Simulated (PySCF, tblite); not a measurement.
# AlGeH₁₀NO₃Si₂, a small molecule taken as a stand-in for a surface group (Ge site with back bonds [H], [H], N([SiH3])[SiH3]): infrared bands, NMR shifts, core binding energies and electronic excitations

What infrared bands, NMR shifts, core binding energies and electronic excitations should one expect for `[OH][Al]([OH])[O][GeH2][N]([SiH3])[SiH3]`?

Programs: tblite 0.8.0 and PySCF 2.14.0. All values are calculated, for the isolated system unless a continuum is named. Atoms count from 0, parts from 1.

## (1) Starting point

18 atoms, charge 0, multiplicity 1; geometry: distance geometry start.

## (2) Geometry optimisation with GFN1-xTB

What the job is given:

```
{"job": {"kind": "relax", "xc": "GFN1-xTB", "basis": "xTB"}, "charge": 0, "multiplicity": 1}
Ge     0.057424    -0.948006     1.235213
N      1.269083     0.345821     0.559019
Si     0.592217     1.988346     0.269498
Si     2.960538     0.323614     1.281542
O     -1.521024    -0.853389     0.258902
Al    -1.661401    -0.455523    -1.547197
O     -0.696341    -1.561772    -2.728296
O     -1.690111     1.361118    -2.006791
H      0.645750    -2.320944     1.059835
H     -0.238462    -0.711313     2.687974
H     -0.808078     1.912793     0.093327
H      0.878623     2.861391     1.327143
H      1.156086     2.535496    -0.933418
H      2.884644    -0.212241     2.602915
H      3.470734     1.631452     1.351846
H      3.812691    -0.490412     0.495993
H      0.271262    -1.542495    -2.813054
H     -0.906515     1.877213    -2.247539
```

Level: GFN1-xTB geometry optimisation, gas phase.

Started as:

```bash
$ OMP_NUM_THREADS=1 python cluster_run.py task.json out
```

This one command runs all jobs of the session in turn.

Output:

```text
step      E/eV     max force
  0    -803.49793    2.490
  1    -803.88457    2.168
  2    -804.40250    2.274
  3    -804.53749    1.235
  4    -804.67255    0.544
  5    -804.69883    0.396
  6    -804.74187    0.569
  7    -804.77593    0.448
  8    -804.80275    0.397
  9    -804.81918    0.306
 10    -804.84055    0.403
 11    -804.87072    0.565
 12    -804.90917    0.745
 13    -804.95169    0.703
 14    -804.99333    0.632
 15    -805.02939    0.581
 16    -805.06237    0.532
 17    -805.10244    0.771
 18    -805.12517    1.147
 19    -805.16579    0.596
 20    -805.19248    0.354
 21    -805.21432    0.419
 22    -805.22200    0.328
 23    -805.23511    0.325
 24    -805.24528    0.278
 25    -805.25267    0.236
 26    -805.26050    0.257
 27    -805.27763    0.366
 28    -805.29754    0.397
 29    -805.31887    0.378
 30    -805.33248    0.364
 31    -805.33015    0.708
 32    -805.35601    0.440
 33    -805.36924    0.423
 34    -805.39983    0.589
 35    -805.42059    0.555
 36    -805.43707    0.625
 37    -805.44954    0.276
 38    -805.45983    0.212
 39    -805.46862    0.301
 40    -805.47884    0.215
 41    -805.48897    0.247
 42    -805.49806    0.219
 43    -805.50591    0.179
 44    -805.51206    0.190
 45    -805.51608    0.144
 46    -805.51931    0.155
 47    -805.52280    0.293
 48    -805.52732    0.280
 49    -805.53492    0.241
 50    -805.53934    0.163
 51    -805.54307    0.135
 52    -805.54688    0.190
 53    -805.55009    0.172
 54    -805.55285    0.166
 55    -805.55604    0.177
 56    -805.56076    0.227
 57    -805.56673    0.286
 58    -805.57175    0.191
 59    -805.57421    0.118
 60    -805.57577    0.124
 61    -805.57722    0.162
 62    -805.58078    0.171
 63    -805.58424    0.136
 64    -805.58778    0.118
 65    -805.58927    0.090
 66    -805.59005    0.056
 67    -805.59061    0.062
 68    -805.59136    0.102
 69    -805.59230    0.114
 70    -805.59330    0.091
 71    -805.59410    0.051
 72    -805.59462    0.038
 73    -805.59492    0.042
 74    -805.59517    0.042
 75    -805.59548    0.035
 76    -805.59594    0.050
 77    -805.59660    0.064
 78    -805.59734    0.064
 79    -805.59801    0.055
 80    -805.59863    0.053
 81    -805.59924    0.061
 82    -805.59989    0.058
 83    -805.60047    0.054
 84    -805.60090    0.049
 85    -805.60128    0.044
 86    -805.60174    0.057
 87    -805.60222    0.053
 88    -805.60260    0.038
 89    -805.60287    0.039
 90    -805.60313    0.033
 91    -805.60341    0.035
 92    -805.60369    0.041
 93    -805.60395    0.047
 94    -805.60421    0.051
 95    -805.60450    0.042
 96    -805.60479    0.042
 97    -805.60499    0.036
 98    -805.60513    0.026
 99    -805.60524    0.025
100    -805.60541    0.033
101    -805.60564    0.043
102    -805.60586    0.036
103    -805.60601    0.027
104    -805.60611    0.026
105    -805.60621    0.030
106    -805.60635    0.037
107    -805.60651    0.035
108    -805.60665    0.028
109    -805.60674    0.024
110    -805.60679    0.018
111    -805.60684    0.016
112    -805.60688    0.013
113    -805.60692    0.020
114    -805.60696    0.023
115    -805.60701    0.019
116    -805.60706    0.016
117    -805.60711    0.015
118    -805.60714    0.016
119    -805.60719    0.020
120    -805.60724    0.020
121    -805.60731    0.019
122    -805.60737    0.019
123    -805.60741    0.017
124    -805.60745    0.016
125    -805.60748    0.018
126    -805.60752    0.019
127    -805.60757    0.020
128    -805.60763    0.027
129    -805.60768    0.025
130    -805.60773    0.018
131    -805.60777    0.017
132    -805.60781    0.019
133    -805.60786    0.025
134    -805.60792    0.025
135    -805.60799    0.021
136    -805.60806    0.019
137    -805.60812    0.017
138    -805.60818    0.016
139    -805.60823    0.019
140    -805.60830    0.019
141    -805.60837    0.022
142    -805.60847    0.029
143    -805.60859    0.033
144    -805.60870    0.031
145    -805.60882    0.033
146    -805.60894    0.038
147    -805.60909    0.043
148    -805.60924    0.041
149    -805.60936    0.034
150    -805.60945    0.029
151    -805.60955    0.027
152    -805.60967    0.028
153    -805.60979    0.025
154    -805.60988    0.015
155    -805.60992    0.012
156    -805.60995    0.014
157    -805.60999    0.018
158    -805.61004    0.019
159    -805.61008    0.013
160    -805.61011    0.014
161    -805.61016    0.019
162    -805.61022    0.024
163    -805.61028    0.021
164    -805.61034    0.016
165    -805.61040    0.019
166    -805.61047    0.023
167    -805.61055    0.027
168    -805.61065    0.023
169    -805.61075    0.029
170    -805.61084    0.031
171    -805.61095    0.033
172    -805.61108    0.028
173    -805.61130    0.029
174    -805.61144    0.026
175    -805.61165    0.044
176    -805.61191    0.040
177    -805.61231    0.049
178    -805.61263    0.046
179    -805.61296    0.051
180    -805.61321    0.049
181    -805.61362    0.049
182    -805.61405    0.060
183    -805.61463    0.071
184    -805.61524    0.074
185    -805.61565    0.069
186    -805.61607    0.069
187    -805.61651    0.049
188    -805.61691    0.052
189    -805.61719    0.034
190    -805.61762    0.038
191    -805.61814    0.047
192    -805.61866    0.042
193    -805.61898    0.033
194    -805.61916    0.052
195    -805.61928    0.046
196    -805.61942    0.037
197    -805.61955    0.023
198    -805.61968    0.021
199    -805.61978    0.025
200    -805.61992    0.032
201    -805.61992    0.032
202    -805.62342    0.061
203    -805.62484    0.033
204    -805.62563    0.033
205    -805.62607    0.033
206    -805.62630    0.037
207    -805.62648    0.022
208    -805.62653    0.020
209    -805.62660    0.010
210    -805.62660    0.007
```

The steps of the relaxation:

```csv
step,energy from step 0 (eV),largest force (eV/Å)
0,0.0000,2.4903
8,-1.3048,0.3970
16,-1.5644,0.5318
24,-1.7473,0.2777
32,-1.8581,0.4401
40,-1.9809,0.2146
48,-2.0294,0.2798
56,-2.0628,0.2268
64,-2.0898,0.1179
72,-2.0967,0.0376
80,-2.1007,0.0524
88,-2.1047,0.0378
96,-2.1069,0.0423
104,-2.1082,0.0260
112,-2.1090,0.0130
120,-2.1093,0.0198
128,-2.1097,0.0266
136,-2.1101,0.0185
144,-2.1108,0.0312
152,-2.1117,0.0284
160,-2.1122,0.0141
168,-2.1127,0.0232
176,-2.1140,0.0396
184,-2.1173,0.0738
192,-2.1207,0.0424
200,-2.1220,0.0324
208,-2.1286,0.0202
210,-2.1287,0.0071
```

Close pairs (by a distance rule), those that changed most:

| bond | before (Å) | after (Å) | change (Å) |
| --- | --- | --- | --- |
| Al5–O6 | 1.884 | 1.687 | -0.197 |
| Al5–O7 | 1.874 | 1.679 | -0.195 |
| O4–Al5 | 1.855 | 1.701 | -0.153 |
| N1–Si3 | 1.839 | 1.734 | -0.106 |
| Ge0–O4 | 1.858 | 1.759 | -0.099 |
| N1–Si2 | 1.800 | 1.736 | -0.064 |
| Si2–H11 | 1.401 | 1.454 | +0.053 |
| Si2–H10 | 1.413 | 1.465 | +0.051 |

## (3) Infrared spectrum: GFN1-xTB

What the job is given:

```
{"job": {"kind": "ir", "xc": "GFN1-xTB", "basis": "xTB"}, "charge": 0, "multiplicity": 1}
Ge    -0.402329    -1.099443     1.159785
N      0.887957     0.353699     1.078900
Si     0.187841     1.743397     0.308889
Si     2.410171    -0.205579     1.692094
O     -1.167166    -1.235132    -0.418455
Al    -1.663331    -0.520998    -1.880838
O     -0.943263    -0.937836    -3.348174
O     -3.046001     0.431551    -1.911015
H      0.283718    -2.392595     1.427096
H     -1.425904    -0.781199     2.187803
H     -1.144175     2.008432     0.857492
H      1.050169     2.885971     0.562579
H      0.060270     1.578359    -1.145514
H      2.253414    -0.728668     3.050739
H      3.341235     0.908848     1.712076
H      2.964986    -1.284647     0.873641
H     -0.177492    -1.487684    -3.505099
H     -3.470100     0.763522    -2.701999
```

Method: GFN1-xTB harmonic vibrations, gas phase.

Output:

```text
mode    cm-1     km/mol
  1      19.1      0.26
  2      32.8      2.95
  3      45.0      3.32
  4      48.5      4.98
  5     100.6      0.94
  6     109.7      0.18
  7     135.6      3.42
  8     156.8      6.91
  9     169.5     36.40
 10     177.0     20.96
 11     210.2     31.45
 12     215.9     49.52
 13     233.6     67.57
 14     329.9     95.47
 15     342.9    323.81
 16     347.9     71.74
 17     371.5    175.79
 18     472.7    126.50
 19     487.8     90.56
 20     502.0    279.97
 21     537.4      3.44
 22     580.7     78.97
 23     585.4    292.50
 24     590.7     37.14
 25     634.5     22.59
 26     669.5    700.27
 27     684.8    301.79
 28     716.5    244.83
 29     793.1    301.76
 30     800.9    344.79
 31     839.5    997.54
 32     847.3    331.56
 33     850.7     78.49
 34     856.5    339.20
 35     865.6    165.38
 36     867.7    378.60
 37     876.8    131.47
 38     990.3    371.87
 39    2051.6    376.83
 40    2092.8    238.83
 41    2094.4    355.26
 42    2111.1    115.62
 43    2140.2    626.51
 44    2174.1    375.18
 45    2183.5    157.67
 46    2193.5    279.83
 47    3704.5     56.18
 48    3722.2     40.86
```

The strongest bands and the atoms that carry them:

```
cm⁻¹  km/mol                                   atoms
 670   700.3                        H8 24 %, O4 13 %
 840   997.5  H11 24 %, H10 23 %, H14 14 %, H12 11 %
 868   378.6                      H12 46 %, H11 40 %
2052   376.8                                H12 93 %
2140   626.5                        H8 76 %, H9 22 %
2174   375.2                        H9 75 %, H8 21 %
```

## (4) NMR shieldings: PBE0/pcSseg-1

Same as in step 3 but for these lines:

```diff
@@ -1,2 +1,2 @@
-{"job": {"kind": "ir", "xc": "GFN1-xTB", "basis": "xTB"}, "charge": 0, "multiplicity": 1}
+{"job": {"kind": "nmr", "xc": "PBE0", "basis": "pcSseg-1"}, "charge": 0, "multiplicity": 1}
 Ge    -0.402329    -1.099443     1.159785
```

Method: GIAO PBE0/pcSseg-1 NMR shielding, non-relativistic, gas phase.

Output:

```text
coarse grid: 71976 points
cycle   1  E = -3183.4901524511  dE =  2.719e-03  |g| = 1.632e+00  |ddm| = 4.114e+00
cycle   2  E = -3182.8222940412  dE =  6.679e-01  |g| = 2.455e+00  |ddm| = 2.565e+00
cycle   3  E = -3183.8613693746  dE = -1.039e+00  |g| = 2.839e-01  |ddm| = 1.877e+00
cycle   4  E = -3183.8726123949  dE = -1.124e-02  |g| = 1.350e-01  |ddm| = 2.427e-01
cycle   5  E = -3183.8753370206  dE = -2.725e-03  |g| = 3.825e-02  |ddm| = 9.735e-02
cycle   6  E = -3183.8755687155  dE = -2.317e-04  |g| = 8.066e-03  |ddm| = 2.878e-02
cycle   7  E = -3183.8755776730  dE = -8.957e-06  |g| = 3.227e-03  |ddm| = 8.320e-03
cycle   8  E = -3183.8755796381  dE = -1.965e-06  |g| = 8.679e-04  |ddm| = 2.882e-03
final grid: 147120 points
cycle   9  E = -3183.8756028166  dE =  1.497e-07  |g| = 1.324e-03  |ddm| = 1.988e-03
cycle  10  E = -3183.8756021279  dE =  6.888e-07  |g| = 2.269e-03  |ddm| = 2.607e-03
cycle  11  E = -3183.8756031471  dE = -1.019e-06  |g| = 1.586e-04  |ddm| = 1.716e-03
cycle  12  E = -3183.8756031513  dE = -4.165e-09  |g| = 2.252e-05  |ddm| = 1.174e-04
cycle  13  E = -3183.8756031513  dE = -7.367e-11  |g| = 8.978e-06  |ddm| = 2.097e-05
converged SCF energy = -3183.8756031513

GIAO shielding tensors (ppm)
atom      isotropic    diamagn.    paramagn.     s11        s22        s33       span
  0 Ge    1323.584    2756.923   -1433.339   1283.914   1284.401   1402.436    118.522
  1 N      255.205     334.038     -78.833    189.767    265.757    310.091    120.324
  2 Si     405.937     881.860    -475.923    363.239    379.555    475.017    111.777
  3 Si     403.849     879.782    -475.932    361.991    373.562    475.996    114.005
  4 O      304.180     403.109     -98.929    274.608    282.812    355.118     80.509
  5 Al     483.135     797.150    -314.016    411.860    505.138    532.406    120.545
  6 O      325.446     390.685     -65.239    298.166    310.406    367.767     69.601
  7 O      333.112     386.406     -53.295    313.602    318.535    367.198     53.596
  8 H       26.373      30.082      -3.709     19.300     21.769     38.051     18.752
  9 H       26.361      29.893      -3.531     19.640     21.190     38.254     18.614
 10 H       26.832      31.252      -4.420     24.031     24.589     31.876      7.845
 11 H       26.837      30.462      -3.625     23.092     24.806     32.613      9.521
 12 H       27.135      33.741      -6.607     22.657     26.825     31.922      9.265
 13 H       27.078      28.544      -1.465     22.937     24.907     33.390     10.453
 14 H       26.945      29.002      -2.057     23.186     24.856     32.793      9.607
 15 H       26.901      29.837      -2.936     22.797     25.118     32.789      9.992
 16 H       29.979      32.960      -2.981     21.406     24.048     44.484     23.077
 17 H       30.178      29.979       0.199     21.594     23.400     45.541     23.948
```

It took 99 s on 1 thread of Arm Neoverse N1, shared host; peak memory 1 GiB.

No reference compound was run at this level, so shieldings alone are listed.

| atoms | environment | σ (ppm) |
| --- | --- | --- |
| H9 | hydrogen on a germanium bonded to N, O | 26.36 |
| H8 | hydrogen on a germanium bonded to N, O | 26.37 |
| H10 | hydrogen on a silicon bonded to N | 26.83 |
| H11 | hydrogen on a silicon bonded to N | 26.84 |
| H15 | hydrogen on a silicon bonded to N | 26.90 |
| H14 | hydrogen on a silicon bonded to N | 26.94 |
| H13 | hydrogen on a silicon bonded to N | 27.08 |
| H12 | hydrogen on a silicon bonded to N | 27.13 |
| H16 | hydrogen on an oxygen bonded to Al | 29.98 |
| H17 | hydrogen on an oxygen bonded to Al | 30.18 |
| Ge0 | germanium bonded to N, O, 2 H | 1324 |
| N1 | nitrogen bonded to Ge, 2 Si | 255.2 |
| Si3 | silicon bonded to N, 3 H | 403.8 |
| Si2 | silicon bonded to N, 3 H | 405.9 |
| O4 | oxygen bonded to Al, Ge | 304.2 |
| O6 | oxygen bonded to Al, H | 325.4 |
| O7 | oxygen bonded to Al, H | 333.1 |
| Al5 | aluminium bonded to 3 O | 483.1 |

Charges from the same density, by scheme (e):

```
atoms  Mulliken    IAO  Hirshfeld  ESP fit
  Ge0      0.91   0.96       0.47     0.63
   N1     -1.10  -1.00      -0.35    -0.62
  Si2      0.60   0.75       0.34     0.52
  Si3      0.63   0.74       0.33     0.53
   O4     -0.94  -0.87      -0.40    -0.69
  Al5      1.29   1.35       0.66     1.34
   O6     -0.65  -0.82      -0.40    -0.92
   O7     -0.65  -0.82      -0.40    -0.88
```

Mayer bond orders: Ge0–N1 0.77, N1–Si2 0.91, N1–Si3 0.91, Ge0–O4 0.81, O4–Al5 0.81, Al5–O6 0.99, Al5–O7 0.97.

## (5) Core-electron binding energies: SCAN, X2C

Same as in step 4 but for these lines:

```diff
@@ -1,2 +1,2 @@
-{"job": {"kind": "nmr", "xc": "PBE0", "basis": "pcSseg-1"}, "charge": 0, "multiplicity": 1}
+{"job": {"kind": "xps", "holes": 4}, "charge": 0, "multiplicity": 1}
 Ge    -0.402329    -1.099443     1.159785
```

Method: delta-SCF UKS SCAN, pcX-2 on the ionised atom, pcseg-1 elsewhere, spin-free X2C.

Output:

```text
ground state, core basis on atom 1 (N), 218 functions
  cycle   1  E = -3203.16072346  |g| = 1.38e+00
  cycle   2  E = -3201.97489710  |g| = 2.73e+00
  cycle   3  E = -3203.51478397  |g| = 2.57e-01
  cycle   4  E = -3203.52101614  |g| = 2.04e-01
  cycle   5  E = -3203.52899169  |g| = 3.06e-02
  cycle   6  E = -3203.52910873  |g| = 2.38e-02
  cycle   7  E = -3203.52923485  |g| = 3.97e-03
  cycle   8  E = -3203.52923243  |g| = 1.09e-03
  cycle   9  E = -3203.52923690  |g| = 3.08e-04
  E(ground) = -3203.76802212 Eh
hole in N 1s of atom 1
  cycle   1  E = -3187.95324742  |g| = 1.88e+00
  cycle   2  E = -3186.67669549  |g| = 2.38e+00
  cycle   3  E = -3188.55186680  |g| = 5.89e-01
  cycle   4  E = -3188.57683099  |g| = 5.48e-01
  cycle   5  E = -3188.68898485  |g| = 1.50e-01
  cycle   6  E = -3188.69727969  |g| = 5.46e-02
  cycle   7  E = -3188.69833454  |g| = 1.39e-02
  cycle   8  E = -3188.69841853  |g| = 3.07e-03
  cycle   9  E = -3188.69842038  |g| = 2.02e-03
  cycle  10  E = -3188.69842176  |g| = 9.39e-04
  cycle  11  E = -3188.69842192  |g| = 1.79e-04
  E(ion) = -3188.93527420 Eh   <S^2> = 0.7689   hole on atom = 1.000   binding energy = 403.620 eV
ground state, core basis on atom 2 (Si), 229 functions
  cycle   1  E = -3203.60895677  |g| = 2.88e-01
  cycle   2  E = -3203.60882018  |g| = 5.53e-02
  cycle   3  E = -3203.60799458  |g| = 7.60e-02
  cycle   4  E = -3203.60918355  |g| = 1.98e-02
  cycle   5  E = -3203.60926636  |g| = 3.38e-03
  cycle   6  E = -3203.60927287  |g| = 9.08e-04
  cycle   7  E = -3203.60927515  |g| = 1.17e-04
  E(ground) = -3203.80916121 Eh
hole in Si 2p of atom 2
  cycle   1  E = -3199.33057575  |g| = 1.24e+00
  cycle   2  E = -3197.33606648  |g| = 1.71e+00
  cycle   3  E = -3199.23616822  |g| = 9.49e-01
  cycle   4  E = -3199.61816042  |g| = 2.31e-01
  cycle   5  E = -3199.64032184  |g| = 1.90e-01
  cycle   6  E = -3199.65573570  |g| = 6.79e-02
  cycle   7  E = -3199.65758577  |g| = 2.53e-02
  cycle   8  E = -3199.65781389  |g| = 1.21e-02
  cycle   9  E = -3199.65787138  |g| = 2.63e-03
  cycle  10  E = -3199.65787259  |g| = 5.09e-04
  cycle  11  E = -3199.65787135  |g| = 1.89e-04
  E(ion) = -3199.86862254 Eh   <S^2> = 0.7516   hole on atom = 1.003   binding energy = 107.228 eV
  2p3/2 = 106.999 eV   2p1/2 = 107.623 eV
ground state, core basis on atom 3 (Si), 229 functions
  cycle   1  E = -3203.60895897  |g| = 2.88e-01
  cycle   2  E = -3203.60910083  |g| = 4.18e-02
  cycle   3  E = -3203.60902429  |g| = 3.67e-02
  cycle   4  E = -3203.60921672  |g| = 2.11e-02
  cycle   5  E = -3203.60931609  |g| = 1.56e-03
  cycle   6  E = -3203.60931718  |g| = 7.69e-04
  cycle   7  E = -3203.60931619  |g| = 9.27e-05
  E(ground) = -3203.80912969 Eh
hole in Si 2p of atom 3
  cycle   1  E = -3199.33674359  |g| = 1.24e+00
  cycle   2  E = -3197.28068746  |g| = 1.71e+00
  cycle   3  E = -3199.22612120  |g| = 9.44e-01
  cycle   4  E = -3199.61859346  |g| = 2.34e-01
  cycle   5  E = -3199.64330646  |g| = 1.96e-01
  cycle   6  E = -3199.65954176  |g| = 7.09e-02
  cycle   7  E = -3199.66158982  |g| = 2.39e-02
  cycle   8  E = -3199.66180185  |g| = 1.10e-02
  cycle   9  E = -3199.66184454  |g| = 3.29e-03
  cycle  10  E = -3199.66184870  |g| = 4.87e-04
  E(ion) = -3199.87237473 Eh   <S^2> = 0.7516   hole on atom = 1.003   binding energy = 107.125 eV
  2p3/2 = 106.892 eV   2p1/2 = 107.516 eV
ground state, core basis on atom 4 (O), 218 functions
  cycle   1  E = -3203.54457924  |g| = 1.17e-01
  cycle   2  E = -3203.54049042  |g| = 1.69e-01
  cycle   3  E = -3203.54509686  |g| = 5.48e-02
  cycle   4  E = -3203.54561625  |g| = 1.04e-02
  cycle   5  E = -3203.54564266  |g| = 4.23e-03
  cycle   6  E = -3203.54564807  |g| = 4.02e-04
  E(ground) = -3203.78473771 Eh
hole in O 1s of atom 4
  cycle   1  E = -3182.96026618  |g| = 2.24e+00
  cycle   2  E = -3182.21544906  |g| = 2.33e+00
  cycle   3  E = -3183.63448417  |g| = 6.35e-01
  cycle   4  E = -3183.61949616  |g| = 6.19e-01
  cycle   5  E = -3183.80634098  |g| = 9.45e-02
  cycle   6  E = -3183.80921000  |g| = 5.86e-02
  cycle   7  E = -3183.81057919  |g| = 1.28e-02
  cycle   8  E = -3183.81063976  |g| = 4.24e-03
  cycle   9  E = -3183.81064412  |g| = 2.14e-03
  cycle  10  E = -3183.81064801  |g| = 8.42e-04
  cycle  11  E = -3183.81064705  |g| = 1.52e-04
  E(ion) = -3184.05183477 Eh   <S^2> = 0.7634   hole on atom = 1.000   binding energy = 536.960 eV
```

Run time: 2.6 min. Hardware: 1 thread of Arm Neoverse N1, shared host; peak memory 0.58 GiB.

Binding energies by hole, beside the orbital energy of the ground state; the difference holds orbital relaxation and, for a density functional, its self-interaction error:

| hole | stands for | environment | ΔSCF (eV; 2p as the shell's mean) | −ε (eV) | ⟨S²⟩ |
| --- | --- | --- | --- | --- | --- |
| N1s on N1 | N1 | nitrogen bonded to Ge, 2 Si | 403.62 | 385.7 | 0.769 |
| Si2p on Si2 | Si2 | silicon bonded to N, 3 H | 107.21 | 96.5 | 0.752 |
| Si2p on Si3 | Si3 | silicon bonded to N, 3 H | 107.10 | 96.3 | 0.752 |
| O1s on O4 | O4 | oxygen bonded to Al, Ge | 536.96 | 516.1 | 0.763 |

With the spin-orbit splitting: Si2 2p3/2 107.00, 2p1/2 107.62 eV; Si3 2p3/2 106.89, 2p1/2 107.52 eV. The table gives each 2p level as the mean over the whole 2p shell (two parts 2p3/2, one part 2p1/2), which differs a little from the single hole in the log.

(Part 1 of 2 ends here.)
